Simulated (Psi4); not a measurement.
# TeCl2 (SMILES Cl[Te]Cl): TPSS/def2-TZVP (core potential, sweep point 5)

Aim: the vertical electron affinity of TeCl2 at TPSS/def2-TZVP (core potential, sweep point 5), from 2 runs. 

The results are computed with Psi4 1.11.

4 further runs of the same task are left out: 4 set aside as unsound or not needed.

## (1) The structure to begin with

TeCl2: 3 atoms, total charge 0, spin state singlet. SMILES: `Cl[Te]Cl`. The shape comes from GFN2-xTB, which is rough for such elements, and wasn't checked as a minimum.

Bond lengths: Te1–Cl2 2.328 Å, Te1–Cl3 2.328 Å. Angles: Cl2–Te1–Cl3 96.2°.

## (2) A single-point energy at TPSS/def2-TZVP (core potential, sweep point 5)

Input file job.py:

```python
import psi4

psi4.set_memory(1600000000)
psi4.set_num_threads(1)
psi4.core.set_output_file('run.log', False)

molecule = psi4.geometry("""
0 1
Te     0.00969430    -0.01375721    -1.95828539
Cl     3.27009547    -0.03407176     0.99573449
Cl    -3.27978976     0.04784787     0.96256980
units au
symmetry c1
""")

psi4.set_options({
    'puream': True,
    'scf_type': 'pk',
    'dft_radial_points': 75,
    'dft_spherical_points': 302,
})

E, wfn = psi4.energy("tpss/def2-TZVP", return_wfn=True)
print(f'tpss/def2-TZVP energy: {E:.10f} Eh')
```

Launch:

```bash
$ python job.py
```

run.log:

```text
[...]
    !!!  WARNING: ECP capability is in beta. Please check occupations closely.  !!!
[...]
  Running in c1 symmetry.
[...]
  Nuclear repulsion =  229.590786801263022
[...]
  Multiplicity = 1
[...]
  Nalpha       = 29
  Nbeta        = 29
[...]
    Number of basis functions: 124
[...]
   @RKS iter   1: -1187.68882783421986   -1.02135e+00   9.77454e-03 DIIS/ADIIS
[...]
   @RKS iter  10: -1188.43022358703865   -2.67785e-08   2.57822e-07 DIIS
[...]
    Orbital Energies [Eh]
    ---------------------
    Doubly Occupied:
       1A   -101.004973     2A   -101.004968     3A     -9.255063
       4A     -9.255057     5A     -7.033854     6A     -7.033849
       7A     -7.025582     8A     -7.025576     9A     -7.023851
      10A     -7.023846    11A     -6.142703    12A     -4.312706
      13A     -4.309934    14A     -4.292060    15A     -1.576864
      16A     -1.576018    17A     -1.561100    18A     -1.558758
      19A     -1.554802    20A     -0.794923    21A     -0.765611
      22A     -0.587035    23A     -0.392736    24A     -0.365271
      25A     -0.331684    26A     -0.310078    27A     -0.302602
      28A     -0.297433    29A     -0.205919
[...]
  @RKS Final Energy: -1188.43022358703865
   => Energetics <=
    Nuclear Repulsion Energy =            229.5907868012630217
    One-Electron Energy =               -2195.6730411594121506
    Two-Electron Energy =                 854.8863187631814071
    DFT Exchange-Correlation Energy =     -77.2342879920708469
    Empirical Dispersion Energy =           0.0000000000000000
    VV10 Nonlocal Energy =                  0.0000000000000000
    Total Energy =                      -1188.4302235870386539
[...]
 Multipole Moments:
 ------------------------------------------------------------------------------------
     Multipole            Electronic (a.u.)      Nuclear  (a.u.)        Total (a.u.)
 ------------------------------------------------------------------------------------
 L = 1.  Multiply by 2.5417464519 to convert [e a0] to [Debye]
 Dipole X            :         -0.2064670            0.2027823           -0.0036848
 Dipole Y            :        -40.9990985           40.2504091           -0.7486895
 Dipole Z            :          0.0000001           -0.0000000            0.0000001
 Magnitude           :                                                    0.7486985
[...]
```

Standard output:

```text
tpss/def2-TZVP energy: -1188.4302235870 Eh
```

Run time: 22 s. Hardware: 1 thread of Intel Xeon at 2.70GHz, shared host; peak memory 0.78 GiB.

## (3) The doublet anion

Input file job.py:

```python
import psi4

psi4.set_memory('1600 MB')
psi4.set_num_threads(1)
psi4.set_output_file('run.log', False)

molecule = psi4.geometry("""
-1 2
Te     0.00969430    -0.01375721    -1.95828539
Cl     3.27009547    -0.03407176     0.99573449
Cl    -3.27978976     0.04784787     0.96256980
units au
symmetry c1
""")

psi4.set_options({
    'reference': 'uks',
    'puream': True,
    'scf_type': 'pk',
    'dft_radial_points': 75,
    'dft_spherical_points': 302,
    'maxiter': 100,
})

result, w = psi4.energy('tpss/def2-TZVP', return_wfn=True)
print(f'total energy {result:.8f} hartree = {result * 27.211386:.5f} eV')
```

Launch:

```bash
$ python job.py
```

run.log:

```text
[...]
    !!!  WARNING: ECP capability is in beta. Please check occupations closely.  !!!
[...]
  Running in c1 symmetry.
[...]
  Nuclear repulsion =  229.590786801263022
[...]
  Multiplicity = 2
[...]
  Nalpha       = 30
  Nbeta        = 29
[...]
    Number of basis functions: 124
[...]
   @UKS iter   1: -1187.53510168038179   -8.67620e-01   1.06898e-02 ADIIS/DIIS
[...]
   @UKS iter  10: -1188.45796556988375   -1.14635e-07   9.93448e-07 DIIS
[...]
   @S^2 Observed:                7.522792369E-01
[...]
    Orbital Energies [Eh]
    ---------------------
    Alpha Occupied:
       1A   -100.782673     2A   -100.782633     3A     -9.034664
       4A     -9.034625     5A     -6.812039     6A     -6.812000
       7A     -6.805611     8A     -6.805573     9A     -6.804488
      10A     -6.804450    11A     -5.895281    12A     -4.065154
      13A     -4.059340    14A     -4.048158    15A     -1.328022
      16A     -1.327334    17A     -1.317120    18A     -1.312796
      19A     -1.310874    20A     -0.582134    21A     -0.555698
      22A     -0.365568    23A     -0.180670    24A     -0.154776
      25A     -0.126814    26A     -0.102570    27A     -0.100334
      28A     -0.094161    29A      0.005617    30A      0.072304
    Alpha Virtual:
[...]
  @UKS Final Energy: -1188.45796556988375
   => Energetics <=
    Nuclear Repulsion Energy =            229.5907868012630217
    One-Electron Energy =               -2208.7584670501901201
    Two-Electron Energy =                 868.2314692539075622
    DFT Exchange-Correlation Energy =     -77.5217545748640902
    Empirical Dispersion Energy =           0.0000000000000000
    VV10 Nonlocal Energy =                  0.0000000000000000
    Total Energy =                      -1188.4579655698837541
[...]
 Multipole Moments:
 ------------------------------------------------------------------------------------
     Multipole            Electronic (a.u.)      Nuclear  (a.u.)        Total (a.u.)
 ------------------------------------------------------------------------------------
 L = 1.  Multiply by 2.5417464519 to convert [e a0] to [Debye]
 Dipole X            :         -0.2063689            0.2027823           -0.0035866
 Dipole Y            :        -40.9913978           40.2504091           -0.7409887
 Dipole Z            :          0.0000030           -0.0000000            0.0000030
 Magnitude           :                                                    0.7409974
[...]
```

On the terminal:

```text
total energy -1188.45796557 hartree = -32339.58845 eV
```

Run time: 25 s. Hardware: 1 thread of Intel Xeon at 2.70GHz, shared host; peak memory 0.78 GiB.

## (4) What came out

At TPSS/def2-TZVP (core potential, sweep point 5):

| quantity | value |
| --- | --- |
| singlet TeCl2: total energy | -1188.43022 Eh |
| singlet TeCl2: dipole moment | 1.90 D |
| singlet TeCl2: HOMO energy | -5.60 eV |
| singlet TeCl2: LUMO energy | -3.50 eV |
| singlet TeCl2: HOMO–LUMO gap | 2.11 eV |
| doublet anion: total energy | -1188.45797 Eh |
| doublet anion: HOMO energy (highest over α and β) | 1.97 eV |
| doublet anion: LUMO energy (lowest over α and β) | 2.33 eV |
| doublet anion: ⟨S²⟩ | 0.752 |
| vertical electron affinity (to the doublet anion) | 0.755 eV |

What this shows: At fixed nuclei the extra electron is bound by 0.75 eV (72.8 kJ/mol). The basis has no diffuse functions, so the error can be as large as this value. The HOMO (doublet anion) lies at positive energy, 1.97 eV, as semi-local functionals often give for anions; only total energies tell whether the electron is bound.
